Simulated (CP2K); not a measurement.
# AlSiNH6O (SMILES O[SiH2][NH][AlH2]): B3LYP/6-31G(d) (spherical functions), part 2 of 2

CP2K 2026.2. Earlier steps stand in the parts before.

## 3. The distorted shape at the same level

calc.inp

```
&FORCE_EVAL
 METHOD QUICKSTEP
 &DFT
  BASIS_SET_FILE_NAME ./6_31gs.basis
  POTENTIAL_FILE_NAME POTENTIAL
  # Quickstep
  &QS
   METHOD GAPW
   EPS_DEFAULT 1.0E-10
  &END
  &MGRID
   CUTOFF 280
   REL_CUTOFF 50
   NGRIDS 4
  &END
  # cluster boundary conditions
  &POISSON
   PERIODIC NONE
   POISSON_SOLVER MULTIPOLE
  &END
  &SCF
   SCF_GUESS ATOMIC
   EPS_SCF 1.0E-07
   MAX_SCF 150
   ADDED_MOS 10
   &DIAGONALIZATION
    ALGORITHM STANDARD
   &END
   &MIXING
    METHOD DIRECT_P_MIXING
    ALPHA 0.4
   &END
  &END
  &XC
   &XC_FUNCTIONAL
    &HYB_GGA_XC_B3LYP
    &END
   &END
   # exact exchange
   &HF
    FRACTION 0.2
    &SCREENING
     EPS_SCHWARZ 1.0E-10
    &END
    &MEMORY
     MAX_MEMORY 1050
    &END
   &END
  &END
  &PRINT
   &MOMENTS
    PERIODIC F
    REFERENCE COM
    MAX_MOMENT 1
   &END
   &MO ON
    ENERGIES T
    OCCUPATION_NUMBERS T
    NDIGITS 6
    &EACH
     QS_SCF 0
    &END
    ADD_LAST NUMERIC
   &END
   &LOWDIN ON
   &END
   &HIRSHFELD OFF
   &END
   &MO_MOLDEN ON
    NDIGITS 8
   &END
  &END
 &END
 # structure
 &SUBSYS
  &CELL
   ABC 11.8 9.9 11.7
   PERIODIC NONE
  &END
  &COORD
   O      4.069800     4.160043     4.632500
   Si     5.310600     5.227743     4.837400
   N      6.580500     4.471543     5.698600
   Al     7.120500     4.759043     7.375300
   H      3.487400     4.305943     3.885900
   H      4.887000     6.397643     5.649500
   H      5.744400     5.685143     3.485800
   H      7.186452     3.502357     5.045196
   H      6.395600     5.884443     8.214200
   H      8.312600     3.869643     7.917700
  &END
  &KIND O
   BASIS_SET 6-31Gs
   POTENTIAL ALL
   LEBEDEV_GRID 194
   RADIAL_GRID 100
  &END
  &KIND Si
   BASIS_SET 6-31Gs
   POTENTIAL ALL
   LEBEDEV_GRID 194
   RADIAL_GRID 100
  &END
  &KIND N
   BASIS_SET 6-31Gs
   POTENTIAL ALL
   LEBEDEV_GRID 194
   RADIAL_GRID 100
  &END
  &KIND Al
   BASIS_SET 6-31Gs
   POTENTIAL ALL
   LEBEDEV_GRID 194
   RADIAL_GRID 100
  &END
  &KIND H
   BASIS_SET 6-31Gs
   POTENTIAL ALL
   LEBEDEV_GRID 194
   RADIAL_GRID 100
  &END
 &END
&END
&GLOBAL
 PROJECT calc
 RUN_TYPE ENERGY
 PRINT_LEVEL MEDIUM
&END
```

Run with:

```console
OMP_NUM_THREADS=1 cp2k.psmp -i calc.inp > calc.out 2>&1
```

Standard output:

```text
CP2K| version string:                                       CP2K version 2026.2
 CP2K| Input file name                                                  calc.inp

 GLOBAL| Basis set file name                                      ./6_31gs.basis
 GLOBAL| Potential file name                                           POTENTIAL
 GLOBAL| Coordinate file name                                      __STD_INPUT__
 GLOBAL| Method name                                                        CP2K
 GLOBAL| Project name                                                       calc
 GLOBAL| Run type                                                         ENERGY
 GLOBAL| FFT library                                                       FFTW3
 GLOBAL| Diagonalization library                                       ScaLAPACK
 GLOBAL| Global print level                                               MEDIUM
 GLOBAL| Total number of message passing processes                             1
 GLOBAL| Number of threads for this process                                    1
 GLOBAL| CPU model name                                                  UNKNOWN

 CELL| Volume [angstrom^3]:                                          1366.794000
 CELL| Vector a [angstrom]:      11.800     0.000     0.000   |a| =    11.800000
 CELL| Vector b [angstrom]:       0.000     9.900     0.000   |b| =     9.900000
 CELL| Vector c [angstrom]:       0.000     0.000    11.700   |c| =    11.700000
 CELL| Angle (b,c), alpha [degree]:                                    90.000000
 CELL| Angle (a,c), beta  [degree]:                                    90.000000
 CELL| Angle (a,b), gamma [degree]:                                    90.000000
 CELL| Numerically orthorhombic:                                             YES
 CELL| Periodicity                                                          NONE

 GENERATE|  Preliminary Number of Bonds generated:                             0
 GENERATE|  Achieved consistency in connectivity generation.

 PW_GRID| Information for grid number                                          1
 PW_GRID| Cutoff [a.u.]                                                     22.9
 PW_GRID| spherical cutoff:                                                   NO
 PW_GRID|   Bounds   1              0      49                Points:          50
 PW_GRID|   Bounds   2              0      49                Points:          50
 PW_GRID|   Bounds   3              0      49                Points:          50
 PW_GRID| Volume element (a.u.^3)  0.7379E-01     Volume (a.u.^3)      9223.5832
 PW_GRID| Grid span                                                    HALFSPACE

 DFT| Spin restricted Kohn-Sham (RKS) calculation                            RKS
 DFT| Multiplicity                                                             1
 DFT| Number of spin states                                                    1
 DFT| Charge                                                                   0
 DFT| Self-interaction correction (SIC)                                       NO
 DFT| Cutoffs: density                                              1.000000E-10
 DFT|          gradient                                             1.000000E-10
 DFT|          tau                                                  1.000000E-10
 DFT|          cutoff_smoothing_range                               0.000000E+00
 DFT| XC density smoothing                                                  NONE
 DFT| XC derivatives                                                          PW

 FUNCTIONAL| HYB_GGA_XC_B3LYP:
 FUNCTIONAL| {scale=1.000, spin-unpolarized}

[... 281 lines left out ...]
  Step     Update method      Time    Convergence         Total energy    Change
[... 1 line left out ...]
  Decoupling Energy:                                               0.0000720576
[... 2 lines left out ...]
  Decoupling Energy:                                               0.0000260048
[... 1 line left out ...]
  Decoupling Energy:                                               0.0000173687
[... 1 line left out ...]
  Decoupling Energy:                                               0.0000106607
[... 1 line left out ...]
  Decoupling Energy:                                               0.0000068891
[... 1 line left out ...]
  Decoupling Energy:                                               0.0000047849
[... 1 line left out ...]
  Decoupling Energy:                                               0.0000024574
     7 DIIS/Diag.  0.84E-03    1.5     0.00109112      -665.5482268843  1.03E-02
  Decoupling Energy:                                               0.0000025077
     8 DIIS/Diag.  0.47E-03    1.5     0.00047910      -665.5482286745 -1.79E-06
  Decoupling Energy:                                               0.0000025374
     9 DIIS/Diag.  0.85E-03    1.5     0.00043622      -665.5482286580  1.65E-08
  Decoupling Energy:                                               0.0000025834
    10 DIIS/Diag.  0.40E-04    1.5     0.00002149      -665.5482291479 -4.90E-07
  Decoupling Energy:                                               0.0000025690
    11 DIIS/Diag.  0.19E-04    1.5     0.00000888      -665.5482291491 -1.18E-09
  Decoupling Energy:                                               0.0000025685
    12 DIIS/Diag.  0.15E-04    1.5     0.00000404      -665.5482291491 -5.76E-11
  Decoupling Energy:                                               0.0000025701
    13 DIIS/Diag.  0.92E-06    1.5     0.00000067      -665.5482291492 -9.83E-11
  Decoupling Energy:                                               0.0000025701
    14 DIIS/Diag.  0.38E-06    1.5     0.00000016      -665.5482291492 -2.27E-13
  Decoupling Energy:                                               0.0000025701
    15 DIIS/Diag.  0.20E-06    1.5     0.00000007      -665.5482291492 -7.96E-13

  *** SCF run converged in    15 steps ***

  Electronic density on regular grids:        -33.4969623116       14.5030376884
  Core density on regular grids:               48.0000000000        0.0000000000
  Hard and soft densities (Lebedev):          -65.2037654407      -50.7007285892
  Total Rho_soft + Rho1_hard - Rho1_soft      -47.9999991632
  Total charge density (r-space):               0.0000008368
  Total Rho_soft + Rho0_soft (g-space):        -0.0000042512

  Overlap energy of the core charge distribution:               0.00000018335946
  Self energy of the core charge distribution:               -360.77521421296456
  Core Hamiltonian energy:                                   -305.55954805725094
  Hartree energy:                                             102.97745653660408
  Exchange-correlation energy:                                -15.25513744402665
  Hartree-Fock Exchange energy:                               -11.09847291262181

  GAPW| Exc from hard and soft atomic rho1:                   -31.05120821496479
  GAPW| local Eh = 1 center integrals:                        -44.78610502737533

  Total energy:                                              -665.54822914924057

 MO| EIGENVALUES AND OCCUPATION NUMBERS
 MO|
 MO|  Index      Eigenvalue [a.u.]        Eigenvalue [eV]             Occupation
 MO|      1             -66.140313           -1799.769458               2.000000
 MO|      2             -56.029664           -1524.644689               2.000000
 MO|      3             -19.133842            -520.658323               2.000000
[... 30 lines of this table left out ...]
 MO|     34               0.149991               4.081476               0.000000
 MO| Sum:                                                              48.000000
 MO| E(Fermi):           -0.273825 a.u.         -7.451146 eV
 MO| Band gap:            0.239381 a.u.          6.513896 eV

 !-----------------------------------------------------------------------------!
                     Mulliken Population Analysis

 #  Atom  Element  Kind  Atomic population                           Net charge
       1     O        1          8.708590                             -0.708590
       2     Si       2         13.234041                              0.765959
       3     N        3          7.750041                             -0.750041
[... 6 lines of this table left out ...]
      10     H        5          1.104483                             -0.104483
 # Total charge                             48.000000                 -0.000000

 !-----------------------------------------------------------------------------!

 LOWDIN POPULATION ANALYSIS

 #  Atom  Element  Kind  Atomic population                           Net charge
       1     O        1          8.542256                             -0.542256
       2     Si       2         13.485623                              0.514377
       3     N        3          7.533798                             -0.533798
[... 6 lines of this table left out ...]
      10     H        5          1.071647                             -0.071647
 # Total charge                             48.000000                 -0.000000

 ELECTRIC/MAGNETIC MOMENTS
  Reference Point [Bohr]             11.09225228      9.00682372     10.85180001
  Charges
    Electronic=    -48.00000000    Core=    48.00000000    Total=    -0.00000000
  Dipoles are based on the traditional operator.
  Dipole moment [Debye]
    X= -0.9873670E-02 Y= -0.1786202E+00 Z= -0.1616898E+01  Total=      1.6267640

 ENERGY| Total FORCE_EVAL ( QS ) energy [hartree]           -665.548229149240569

 MEMORY| Estimated peak process memory [MiB]                                 714

 -------------------------------------------------------------------------------
 ----                             MULTIGRID INFO                            ----
 -------------------------------------------------------------------------------
 count for grid        1:          27762          cutoff [a.u.]          140.00
 count for grid        2:           3127          cutoff [a.u.]           46.67
 count for grid        3:           1110          cutoff [a.u.]           15.56
 count for grid        4:             95          cutoff [a.u.]            5.19
 total gridlevel count  :          32094

 -------------------------------------------------------------------------------
 -                                                                             -
 -                                T I M I N G                                  -
 -                                                                             -
 -------------------------------------------------------------------------------
 SUBROUTINE                       CALLS  ASD         SELF TIME        TOTAL TIME
                                MAXIMUM       AVERAGE  MAXIMUM  AVERAGE  MAXIMUM
 CP2K                                 1  1.0    0.019    0.019   27.671   27.671
 qs_energies                          1  2.0    0.000    0.000   27.337   27.337
 scf_env_do_scf                       1  3.0    0.000    0.000   27.186   27.186
 scf_env_do_scf_inner_loop           15  4.0    0.001    0.001   27.185   27.185
 qs_ks_update_qs_env                 15  5.0    0.000    0.000   25.849   25.849
 rebuild_ks_matrix                   15  6.0    0.000    0.000   25.848   25.848
 qs_ks_build_kohn_sham_matrix        15  7.0    0.002    0.002   25.848   25.848
 qs_vxc_create                       15  8.0    0.000    0.000   12.745   12.745
 xc_vxc_pw_create                    15  9.0    0.094    0.094   12.744   12.744
 xc_functional_eval                 315 10.0    0.001    0.001   11.499   11.499
 libxc_lda_eval                     315 11.0   11.494   11.494   11.497   11.497
 xc_rho_set_and_dset_create          15 10.0    0.064    0.064   10.424   10.424
 fft_wrap_pw1pw2                    275 10.3    0.003    0.003    5.684    5.684
 fft_wrap_pw1pw2_140                182 11.7    0.050    0.050    5.478    5.478
 hfx_ks_matrix                       15  8.0    0.000    0.000    5.457    5.457
 -------------------------------------------------------------------------------

 -------------------------------------------------------------------------------
```

Wall time 28 s (1 thread of Arm Neoverse V2, shared host); peak memory 0.7 GiB.

## 4. Outcome

This closing draws on all 2 parts.

At B3LYP/6-31G* (spherical functions):

```
                                                         quantity          value
                                        first shape: total energy  -665.58761 Eh
                                       first shape: dipole moment         1.58 D
                                         first shape: HOMO energy       -7.52 eV
                                         first shape: LUMO energy       -0.96 eV
                                       first shape: HOMO–LUMO gap        6.56 eV
                                    distorted shape: total energy  -665.54823 Eh
                                   distorted shape: dipole moment         1.63 D
                                     distorted shape: HOMO energy       -7.45 eV
                                     distorted shape: LUMO energy       -0.94 eV
                                   distorted shape: HOMO–LUMO gap        6.51 eV
energy change with the N3–H8 bond stretched from 1.013 to 1.317 Å       1.072 eV
```

**Reading.** With the N3–H8 bond stretched from 1.013 to 1.317 Å the energy rises by 1.07 eV (25 kcal/mol). The first shape isn't relaxed at this level, so the change isn't measured from a minimum.
